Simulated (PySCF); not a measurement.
# C₅H₁₀OSe: a tour of settings

Which settings matter for C₅H₁₀OSe (`C[C@H]1COCC[Se]1`)?

Computed with PySCF 2.14.0, with density-fitted response routines of our own, on a single molecule, in the gas phase or a continuum. Atoms are numbered from 0 throughout.

## Step 1: The molecule as given

17 atoms, charge 0, multiplicity 1; geometry from: GFN2-xTB.

Bonds of the start (Å): C0–C1 1.52, C1–C2 1.52, C2–O3 1.41, O3–C4 1.41, C4–C5 1.52, C5–Se6 1.97, Se6–C1 1.99, C0–H7 1.09, C0–H8 1.09, C0–H9 1.09, C1–H10 1.09, C2–H11 1.10, C2–H12 1.09, C4–H13 1.09, C4–H14 1.10, C5–H15 1.09, C5–H16 1.09.

## Step 2: Nuclear shieldings: OPBE/6-31G

The job: settings as JSON, then the geometry in Å.

```
{"job": {"kind": "nmr", "xc": "OPBE", "basis": "6-31G", "pop": true}, "charge": 0, "multiplicity": 1}
C     -2.350584     0.589199     0.098722
C     -0.884309     0.348378     0.404965
C     -0.443357    -1.058988     0.017424
O      0.873600    -1.379068     0.397167
C      1.857954    -0.689285    -0.334733
C      1.909890     0.798598    -0.024969
Se     0.235593     1.668475    -0.584390
H     -2.627904     1.608622     0.362123
H     -2.971296    -0.101700     0.666641
H     -2.546248     0.442441    -0.962584
H     -0.672281     0.515974     1.465975
H     -0.569975    -1.197956    -1.068428
H     -1.072735    -1.787570     0.538290
H      2.805807    -1.155805    -0.050522
H      1.698581    -0.838043    -1.414747
H      2.028591     0.967103     1.046885
H      2.721675     1.281654    -0.567728
```

Level: GIAO OPBE/6-31G NMR shielding, non-relativistic, gas phase.

Launch:

```sh
OMP_NUM_THREADS=1 python probes_run.py task.json out
```

This one command runs all jobs of the session in turn.

Output:

```text
coarse grid: 63136 points
cycle   1  E = -2673.3635145543  dE = -2.276e-01  |g| = 6.556e-01  |ddm| = 3.979e+00
cycle   2  E = -2673.2074165539  dE =  1.561e-01  |g| = 1.089e+00  |ddm| = 2.397e+00
cycle   3  E = -2673.4474119280  dE = -2.400e-01  |g| = 1.805e-01  |ddm| = 1.741e+00
cycle   4  E = -2673.4538858943  dE = -6.474e-03  |g| = 2.775e-02  |ddm| = 2.435e-01
cycle   5  E = -2673.4540366036  dE = -1.507e-04  |g| = 1.307e-02  |ddm| = 4.626e-02
cycle   6  E = -2673.4540747682  dE = -3.816e-05  |g| = 3.837e-03  |ddm| = 2.150e-02
cycle   7  E = -2673.4540788173  dE = -4.049e-06  |g| = 1.065e-03  |ddm| = 6.361e-03
final grid: 134048 points
cycle   8  E = -2673.4541738404  dE =  4.923e-07  |g| = 1.768e-03  |ddm| = 4.120e-03
cycle   9  E = -2673.4541718862  dE =  1.954e-06  |g| = 3.181e-03  |ddm| = 6.452e-03
cycle  10  E = -2673.4541747028  dE = -2.817e-06  |g| = 2.207e-04  |ddm| = 4.334e-03
cycle  11  E = -2673.4541747149  dE = -1.203e-08  |g| = 2.156e-05  |ddm| = 2.697e-04
cycle  12  E = -2673.4541747150  dE = -1.010e-10  |g| = 6.431e-06  |ddm| = 3.143e-05
converged SCF energy = -2673.4541747150

GIAO shielding tensors (ppm)
atom      isotropic    diamagn.    paramagn.     s11        s22        s33       span
  0 C      182.021     246.791     -64.771    166.371    175.730    203.961     37.589
  1 C      163.378     249.143     -85.765    153.400    163.893    172.841     19.441
  2 C      126.367     242.478    -116.110    102.584    120.899    155.619     53.034
  3 O      277.635     392.721    -115.086    237.280    281.331    314.294     77.013
  4 C      133.258     240.832    -107.574    111.501    128.758    159.514     48.013
  5 C      172.463     252.451     -79.988    166.247    170.250    180.892     14.645
  6 Se    1689.809    2990.784   -1300.975   1308.608   1786.862   1973.958    665.349
  7 H       31.680      29.045       2.635     26.434     29.796     38.811     12.377
  8 H       31.740      29.522       2.219     26.730     28.760     39.731     13.001
  9 H       31.922      29.031       2.891     27.244     30.336     38.185     10.940
 10 H       29.764      31.161      -1.397     25.096     28.102     36.094     10.998
 11 H       29.344      29.000       0.344     25.023     29.351     33.658      8.635
 12 H       28.383      30.509      -2.126     22.832     28.532     33.785     10.953
 13 H       28.387      29.927      -1.540     23.219     27.093     34.847     11.628
 14 H       29.281      28.028       1.252     24.862     28.080     34.901     10.039
 15 H       29.949      30.332      -0.383     24.448     28.003     37.397     12.949
 16 H       31.026      30.964       0.062     25.399     28.152     39.527     14.128
```

Run time: 21 s. Hardware: 1 thread of Arm Neoverse V2, shared host; peak memory 0.57 GiB.

Shifts follow as δ = σ(reference) − σ, with reference shieldings (ppm) from runs at the same level and on the same kind of geometry: 1H TMS 33.02, 13C TMS 201.5, 17O H2O 315.2. The references are single molecules in the gas phase, so shifts against H2O, NH3, PH3, H3PO4 or CFCl3 are not on the usual liquid scales and can be off by tens of ppm. Atoms listed in one row are averaged.

| atoms | environment | σ (ppm) | δ (ppm) |
| --- | --- | --- | --- |
| C2 | sp3 CH2 bonded to O | 126.4 | 75.1 |
| C4 | sp3 CH2 bonded to O | 133.3 | 68.2 |
| C1 | sp3 CH bonded to Se | 163.4 | 38.1 |
| C5 | sp3 CH2 bonded to Se | 172.5 | 29.0 |
| C0 | methyl carbon | 182.0 | 19.5 |
| H12 | hydrogen on an sp3 CH2 bonded to O | 28.38 | 4.64 |
| H13 | hydrogen on an sp3 CH2 bonded to O | 28.39 | 4.64 |
| H14 | hydrogen on an sp3 CH2 bonded to O | 29.28 | 3.74 |
| H11 | hydrogen on an sp3 CH2 bonded to O | 29.34 | 3.68 |
| H10 | hydrogen on an sp3 CH bonded to Se | 29.76 | 3.26 |
| H15 | hydrogen on an sp3 CH2 bonded to Se | 29.95 | 3.07 |
| H16 | hydrogen on an sp3 CH2 bonded to Se | 31.03 | 2.00 |
| H7, H8, H9 | hydrogen on a methyl carbon | 31.78 | 1.24 |
| O3 | ether oxygen | 277.6 | 37.6 |
| Se6 | selenium bonded to 2 C, in a 6-membered ring | 1690 | – |

The run also stored atomic charges by several schemes (e):

| atoms | Mulliken | IAO | Hirshfeld | ESP fit |
| --- | --- | --- | --- | --- |
| C0 | -0.54 | -0.46 | -0.10 | -0.65 |
| C1 | -0.51 | -0.23 | -0.03 | -0.08 |
| C2 | -0.09 | -0.11 | 0.00 | 0.13 |
| O3 | -0.49 | -0.35 | -0.16 | -0.45 |
| C4 | -0.12 | -0.11 | 0.01 | 0.18 |
| C5 | -0.66 | -0.41 | -0.08 | -0.41 |
| Se6 | 0.31 | 0.07 | -0.05 | -0.17 |

Mayer bond orders: C0–C1 0.95, C1–C2 0.89, C2–O3 0.85, O3–C4 0.86, C4–C5 0.90, C5–Se6 0.95, Se6–C1 0.95.

Ring of atoms C1, C2, O3, C4, C5, Se6: NICS(0) -3.0, NICS(1) -1.9, NICS(1)zz 4.2 ppm (means of both faces). The ring holds saturated atoms, so no π current runs round it: these values come from its σ bonds, any local π bonds and neighbouring rings, and say nothing of aromaticity.

## Step 3: Indirect couplings: OLYP/def2-SVP

Same as in step 2 but for these lines:

```diff
@@ -1,2 +1,2 @@
-{"job": {"kind": "nmr", "xc": "OPBE", "basis": "6-31G", "pop": true}, "charge": 0, "multiplicity": 1}
+{"job": {"kind": "j", "xc": "OLYP", "basis": "def2-SVP"}, "charge": 0, "multiplicity": 1}
 C     -2.350584     0.589199     0.098722
```

Level: OLYP/def2-SVP indirect spin-spin coupling, non-relativistic, gas phase.

Output:

```text
coarse grid: 63136 points
cycle   1  E = -2673.2913588128  dE = -3.290e-01  |g| = 6.435e-01  |ddm| = 4.335e+00
cycle   2  E = -2673.0848167619  dE =  2.065e-01  |g| = 1.177e+00  |ddm| = 3.046e+00
cycle   3  E = -2673.3827500458  dE = -2.979e-01  |g| = 1.520e-01  |ddm| = 2.368e+00
cycle   4  E = -2673.3877875124  dE = -5.037e-03  |g| = 5.536e-02  |ddm| = 2.656e-01
cycle   5  E = -2673.3884512282  dE = -6.637e-04  |g| = 1.260e-02  |ddm| = 5.891e-02
cycle   6  E = -2673.3884839048  dE = -3.268e-05  |g| = 7.457e-03  |ddm| = 2.720e-02
cycle   7  E = -2673.3884972285  dE = -1.332e-05  |g| = 1.324e-03  |ddm| = 9.792e-03
cycle   8  E = -2673.3884976628  dE = -4.342e-07  |g| = 3.343e-04  |ddm| = 1.692e-03
final grid: 134048 points
cycle   9  E = -2673.3885212617  dE = -2.555e-08  |g| = 6.677e-04  |ddm| = 3.958e-03
cycle  10  E = -2673.3885209667  dE =  2.950e-07  |g| = 1.271e-03  |ddm| = 2.080e-03
cycle  11  E = -2673.3885213675  dE = -4.008e-07  |g| = 1.269e-04  |ddm| = 1.421e-03
cycle  12  E = -2673.3885213712  dE = -3.717e-09  |g| = 8.968e-06  |ddm| = 1.799e-04
cycle  13  E = -2673.3885213712  dE = -2.547e-11  |g| = 4.876e-06  |ddm| = 1.696e-05
converged SCF energy = -2673.3885213712

Indirect spin-spin couplings (Hz)
  i      j    bonds     total        FC       PSO       DSO        SD
  0 C    1 C    1     72.082    72.472    -0.690     0.300         -
  0 C    2 C    2      0.894     0.928    -0.099     0.066         -
  0 C    3 O    3     -1.966    -2.132     0.137     0.028         -
  0 C    4 C    4     -0.464    -0.429     0.026    -0.061         -
  0 C    5 C    3      3.297     3.389     0.006    -0.098         -
  0 C    7 H    1    162.693   161.056     0.789     0.848         -
  0 C    8 H    1    159.698   158.076     0.822     0.800         -
  0 C    9 H    1    156.431   154.795     0.766     0.870         -
  0 C   10 H    2     -5.404    -5.534     0.095     0.036         -
  0 C   11 H    3      0.860     0.721    -0.021     0.161         -
  0 C   12 H    3      2.037     1.902    -0.011     0.146         -
  0 C   13 H    5      1.277     1.403     0.215    -0.341         -
  0 C   15 H    4     -0.537    -0.384     0.118    -0.271         -
  0 C   16 H    4      0.381     0.653     0.202    -0.473         -
  1 C    2 C    1     76.578    77.273    -1.057     0.362         -
  1 C    3 O    2     -3.229    -3.451     0.265    -0.043         -
  1 C    4 C    3      1.775     1.787    -0.055     0.043         -
  1 C    5 C    2     -1.386    -1.468     0.035     0.047         -
  1 C    7 H    2     -6.542    -6.720     0.006     0.173         -
  1 C    8 H    2     -3.520    -3.800     0.164     0.116         -
  1 C    9 H    2     -8.420    -8.612     0.008     0.183         -
  1 C   10 H    1    172.470   170.867     0.055     1.548         -
  1 C   11 H    2     -5.815    -6.019    -0.087     0.291         -
  1 C   12 H    2     -1.190    -1.428     0.033     0.205         -
  1 C   13 H    4     -1.045    -0.951     0.207    -0.301         -
  1 C   14 H    4      1.516     1.467     0.065    -0.016         -
  1 C   15 H    3      1.086     0.897    -0.022     0.211         -
  1 C   16 H    3      4.154     4.456     0.208    -0.509         -
  2 C    3 O    1     28.899    29.205    -0.141    -0.166         -
  2 C    4 C    2     -4.907    -4.697    -0.239     0.029         -
  2 C    5 C    3      0.922     0.922    -0.038     0.039         -
  2 C    7 H    3     14.261    14.310     0.251    -0.300         -
  2 C    8 H    3      2.722     2.570    -0.040     0.191         -
  2 C    9 H    3      2.855     2.673    -0.058     0.240         -
  2 C   10 H    2     -5.756    -5.873    -0.106     0.223         -
  2 C   11 H    1    163.245   162.143    -0.221     1.323         -
  2 C   12 H    1    183.706   182.662    -0.172     1.216         -
  2 C   13 H    3      8.625     8.802     0.322    -0.499         -
  2 C   14 H    3      2.463     2.308    -0.072     0.226         -
  2 C   15 H    4      0.457     0.445     0.069    -0.057         -
  2 C   16 H    4     -0.715    -0.542     0.186    -0.360         -
  3 O    4 C    1     28.374    28.660    -0.124    -0.162         -
  3 O    5 C    2     -3.532    -3.751     0.255    -0.036         -
  3 O    7 H    4     -0.670    -0.774    -0.065     0.169         -
  3 O    9 H    4      0.188     0.120    -0.046     0.114         -
  3 O   10 H    3     -1.508    -1.363    -0.009    -0.136         -
  3 O   11 H    2     -1.989    -1.474    -0.524     0.010         -
  3 O   12 H    2    -14.323   -13.746    -0.542    -0.036         -
  3 O   13 H    2    -14.494   -13.936    -0.537    -0.021         -
  3 O   14 H    2     -2.025    -1.514    -0.530     0.020         -
  3 O   15 H    3     -1.441    -1.304    -0.032    -0.106         -
  3 O   16 H    3     -4.835    -5.061     0.022     0.204         -
  4 C    5 C    1     77.062    77.670    -0.936     0.328         -
  4 C    7 H    5     -0.269    -0.102     0.158    -0.325         -
  4 C   10 H    4      0.342     0.314     0.061    -0.032         -
  4 C   11 H    3      2.314     2.155    -0.063     0.223         -
  4 C   12 H    3      8.105     8.283     0.320    -0.498         -
  4 C   13 H    1    187.031   186.000    -0.114     1.145         -
  4 C   14 H    1    164.688   163.589    -0.157     1.256         -
  4 C   15 H    2     -5.830    -5.933    -0.032     0.135         -
  4 C   16 H    2     -2.217    -2.372     0.039     0.117         -
  5 C    7 H    4      0.288     0.606     0.104    -0.422         -
  5 C    8 H    4      1.410     1.571     0.167    -0.328         -
  5 C    9 H    4     -0.279    -0.013     0.125    -0.390         -
  5 C   10 H    3      0.921     0.728    -0.031     0.225         -
  5 C   11 H    4      1.722     1.667     0.096    -0.041         -
  5 C   12 H    4     -1.082    -0.994     0.238    -0.326         -
  5 C   13 H    2     -0.336    -0.531     0.092     0.103         -
  5 C   14 H    2     -4.739    -4.908    -0.027     0.197         -
  5 C   15 H    1    170.897   169.324     0.239     1.334         -
  5 C   16 H    1    172.366   170.753     0.327     1.287         -
  7 H    8 H    2    -11.778   -11.589     2.047    -2.236         -
  7 H    9 H    2    -11.287   -11.304     1.978    -1.961         -
  7 H   10 H    3      3.002     2.523     0.178     0.301         -
  7 H   11 H    4     -0.540    -0.276     0.969    -1.232         -
  7 H   12 H    4     -0.545    -0.292     1.008    -1.261         -
  7 H   13 H    6     -0.558     0.012     0.799    -1.368         -
  7 H   14 H    6     -0.588     0.001     0.623    -1.212         -
  7 H   15 H    5     -0.561     0.000     0.328    -0.890         -
  7 H   16 H    5     -0.970     0.107     0.647    -1.725         -
  8 H    9 H    2    -11.378   -11.221     1.998    -2.156         -
  8 H   10 H    3      2.504     2.147     0.252     0.106         -
  8 H   12 H    4      0.541    -0.120    -1.016     1.677         -
  8 H   13 H    6     -0.406    -0.025     0.757    -1.138         -
  8 H   14 H    6     -0.284     0.019     0.602    -0.905         -
  8 H   15 H    5     -0.490    -0.130     0.532    -0.892         -
  9 H   10 H    3      9.930    10.472     1.757    -2.299         -
  9 H   11 H    4      0.888    -0.009    -1.072     1.969         -
  9 H   13 H    6     -0.457     0.003     0.736    -1.196         -
  9 H   15 H    5     -0.773     0.050     0.697    -1.520         -
  9 H   16 H    5     -0.983    -0.013     0.615    -1.586         -
 10 H   11 H    3      7.045     7.574     1.647    -2.175         -
 10 H   12 H    3      1.873     1.436     0.195     0.241         -
 10 H   13 H    5     -0.228     0.026     0.701    -0.955         -
 10 H   14 H    5     -0.496    -0.028     0.919    -1.387         -
 10 H   15 H    4      1.049     0.045    -1.107     2.111         -
 10 H   16 H    4     -1.234    -0.488     0.789    -1.535         -
 11 H   12 H    2    -11.429   -11.415     1.324    -1.339         -
 11 H   13 H    4     -0.908    -0.551     1.055    -1.412         -
 11 H   14 H    4      1.211     0.073    -1.523     2.661         -
 11 H   15 H    5     -0.544    -0.048     0.953    -1.449         -
 11 H   16 H    5     -0.463    -0.020     0.666    -1.109         -
 12 H   13 H    4     -1.185    -0.687     1.315    -1.813         -
 12 H   14 H    4     -0.909    -0.557     1.041    -1.392         -
 12 H   15 H    5     -0.287    -0.007     0.746    -1.026         -
 12 H   16 H    5      0.261     0.939     1.163    -1.842         -
 13 H   14 H    2    -11.227   -11.140     1.477    -1.565         -
 13 H   15 H    3      2.052     1.682     0.278     0.092         -
 13 H   16 H    3      2.194     1.808     0.262     0.123         -
 14 H   15 H    3      8.190     8.752     1.724    -2.285         -
 14 H   16 H    3      1.220     0.678     0.203     0.339         -
 15 H   16 H    2    -10.987   -11.456     1.784    -1.315         -
```

It took 30 s on 1 thread of Arm Neoverse V2, shared host; peak memory 0.71 GiB.

This basis has no tight s functions, so the Fermi-contact terms are rough.

Beyond four bonds or across contacts, the largest of 1 Hz or more: C0–H13 1.3 Hz.

Couplings of 1 Hz or more over one to four bonds, nine at most for each number, with means over like pairs (isotopes 13C, 1H, 17O):

| pair | bonds | J (Hz) | Fermi contact (Hz) | dihedral (°) |
| --- | --- | --- | --- | --- |
| C4–H13 | 1 | 187.0 | 186.0 | – |
| C2–H12 | 1 | 183.7 | 182.7 | – |
| C1–H10 | 1 | 172.5 | 170.9 | – |
| C5–H16 | 1 | 172.4 | 170.8 | – |
| C5–H15 | 1 | 170.9 | 169.3 | – |
| C4–H14 | 1 | 164.7 | 163.6 | – |
| C2–H11 | 1 | 163.2 | 162.1 | – |
| C0–H7 | 1 | 159.6 | 158.0 | – |
| C4–C5 | 1 | 77.1 | 77.7 | – |
| O3–H13 | 2 | -14.5 | -13.9 | – |
| O3–H12 | 2 | -14.3 | -13.7 | – |
| H7–H8 | 2 | -11.5 | -11.4 | – |
| H11–H12 | 2 | -11.4 | -11.4 | – |
| H13–H14 | 2 | -11.2 | -11.1 | – |
| H15–H16 | 2 | -11.0 | -11.5 | – |
| C1–H7 | 2 | -6.2 | -6.4 | – |
| C4–H15 | 2 | -5.8 | -5.9 | – |
| C1–H11 | 2 | -5.8 | -6.0 | – |
| C2–H13 | 3 | 8.6 | 8.8 | -171 |
| H14–H15 | 3 | 8.2 | 8.8 | 178 |
| C4–H12 | 3 | 8.1 | 8.3 | 170 |
| H10–H11 | 3 | 7.0 | 7.6 | -175 |
| C2–H7 | 3 | 6.6 | 6.5 | – |
| H7–H10 | 3 | 5.1 | 5.0 | – |
| O3–H16 | 3 | -4.8 | -5.1 | 177 |
| C1–H16 | 3 | 4.2 | 4.5 | 173 |
| C0–C5 | 3 | 3.3 | 3.4 | -174 |
| C5–H11 | 4 | 1.7 | 1.7 | – |
| C1–H14 | 4 | 1.5 | 1.5 | – |
| H10–H16 | 4 | -1.2 | -0.5 | – |
| H11–H14 | 4 | 1.2 | 0.1 | – |
| H12–H13 | 4 | -1.2 | -0.7 | – |
| C5–H12 | 4 | -1.1 | -1.0 | – |
| H10–H15 | 4 | 1.0 | 0.0 | – |
| C1–H13 | 4 | -1.0 | -1.0 | – |

Means hide unlike values in this fixed geometry: C1–H7 from -8.4 to -3.5 Hz; C2–H7 from 2.7 to 14.3 Hz; H7–H10 from 2.5 to 9.9 Hz. They hold only if the pairs exchange fast.

The spin-dipole term was not solved, so all couplings lack that part.

The response was solved for the nuclei of C, H alone, so couplings that need other nuclei can be missing.

Quadrupole couplings from the field gradients of the same density:

| atom | isotope | eQq/h (MHz) | η |
| --- | --- | --- | --- |
| O3 | 17O | 10.9 | 1.00 |

Joined with the shifts from before (OPBE/6-31G, unscaled), the couplings predict the line list below for 300 MHz.

1H NMR δ 4.64 (m, 1H), 4.64 (m, 1H), 3.74 (m, 1H), 3.68 (m, 1H), 3.26 (dqq, J = 7.0, 5.1, 1.4 Hz, 1H), 3.07 (m, 1H), 2.00 (ddt, J = 11.0, 2.2, 1.2 Hz, 1H), 1.24 (d, J = 5.1 Hz, 3H).

## Step 4: Nuclear shieldings: B97-D/ANO-RCC-VDZP

Same as in step 3 but for these lines:

```diff
@@ -1,2 +1,2 @@
-{"job": {"kind": "j", "xc": "OLYP", "basis": "def2-SVP"}, "charge": 0, "multiplicity": 1}
+{"job": {"kind": "nmr", "xc": "B97-D", "basis": "ANO-RCC-VDZP", "pop": true, "scf": {"guess": "huckel"}}, "charge": 0, "multiplicity": 1}
 C     -2.350584     0.589199     0.098722
```

Level: GIAO B97-D/ANO-RCC-VDZP NMR shielding, non-relativistic, gas phase.

ANO-RCC is contracted for a relativistic Hamiltonian, so without one its core functions misfit and properties at heavier nuclei are off.

Output:

```text
final grid: 134048 points
cycle   1  E = -2642.5479624743  dE =  9.678e+00  |g| = 7.012e+00  |ddm| = 1.026e+01
cycle   2  E = -2618.7051566567  dE =  2.384e+01  |g| = 8.107e+00  |ddm| = 2.614e+01
cycle   3  E = -2652.8222914127  dE = -3.412e+01  |g| = 2.725e+00  |ddm| = 2.515e+01
cycle   4  E = -2646.1603956886  dE =  6.662e+00  |g| = 4.618e+00  |ddm| = 1.051e+01
cycle   5  E = -2655.4538072849  dE = -9.293e+00  |g| = 1.177e+00  |ddm| = 9.089e+00
cycle   6  E = -2655.6715962265  dE = -2.178e-01  |g| = 6.517e-01  |ddm| = 1.809e+00
cycle   7  E = -2655.7428731234  dE = -7.128e-02  |g| = 4.124e-01  |ddm| = 1.098e+00
cycle   8  E = -2655.7764887722  dE = -3.362e-02  |g| = 1.758e-01  |ddm| = 4.841e-01
cycle   9  E = -2655.7843939402  dE = -7.905e-03  |g| = 7.991e-02  |ddm| = 2.781e-01
cycle  10  E = -2655.7858557901  dE = -1.462e-03  |g| = 3.189e-02  |ddm| = 1.150e-01
cycle  11  E = -2655.7861039606  dE = -2.482e-04  |g| = 7.167e-03  |ddm| = 4.602e-02
cycle  12  E = -2655.7861180811  dE = -1.412e-05  |g| = 2.862e-03  |ddm| = 1.362e-02
cycle  13  E = -2655.7861201844  dE = -2.103e-06  |g| = 7.079e-04  |ddm| = 3.866e-03
cycle  14  E = -2655.7861202935  dE = -1.091e-07  |g| = 2.771e-04  |ddm| = 1.030e-03
cycle  15  E = -2655.7861203141  dE = -2.059e-08  |g| = 5.785e-05  |ddm| = 3.593e-04
cycle  16  E = -2655.7861203146  dE = -5.102e-10  |g| = 4.033e-05  |ddm| = 1.148e-04
cycle  17  E = -2655.7861203150  dE = -4.184e-10  |g| = 7.751e-06  |ddm| = 5.249e-05
converged SCF energy = -2655.7861203150

GIAO shielding tensors (ppm)
atom      isotropic    diamagn.    paramagn.     s11        s22        s33       span
  0 C      167.077     238.220     -71.143    150.705    160.618    189.907     39.202
  1 C      138.712     244.372    -105.660    126.533    139.823    149.781     23.249
  2 C      103.770     240.548    -136.778     80.129     96.763    134.419     54.290
  3 O      267.854     391.219    -123.365    232.043    267.963    303.555     71.512
  4 C      111.693     237.209    -125.516     90.937    106.005    138.138     47.201
  5 C      150.165     241.537     -91.372    142.849    148.559    159.089     16.240
  6 Se    1484.525    3094.670   -1610.145   1008.714   1580.299   1864.562    855.848
  7 H       30.551      28.636       1.915     25.837     28.880     36.938     11.101
  8 H       30.730      28.794       1.935     26.401     27.726     38.062     11.661
  9 H       30.957      30.138       0.819     26.842     29.494     36.534      9.692
 10 H       28.567      32.776      -4.209     24.403     26.985     34.314      9.911
 11 H       28.297      32.167      -3.869     23.986     28.782     32.124      8.137
 12 H       27.427      31.079      -3.652     22.621     28.160     31.501      8.880
 13 H       27.344      27.982      -0.637     22.776     26.731     32.526      9.751
 14 H       28.121      30.330      -2.209     23.631     27.467     33.265      9.634
 15 H       28.710      30.873      -2.163     22.996     27.188     35.945     12.949
 16 H       29.632      29.338       0.294     24.649     27.198     37.049     12.401
```

Wall time 2.2 min (1 thread of Arm Neoverse V2, shared host); peak memory 0.78 GiB.

Key values: δ C2 81.6, C4 73.7, C1 46.6, C5 35.2, H13 4.57, H12 4.48 ppm.

[end of part 1 of 2]
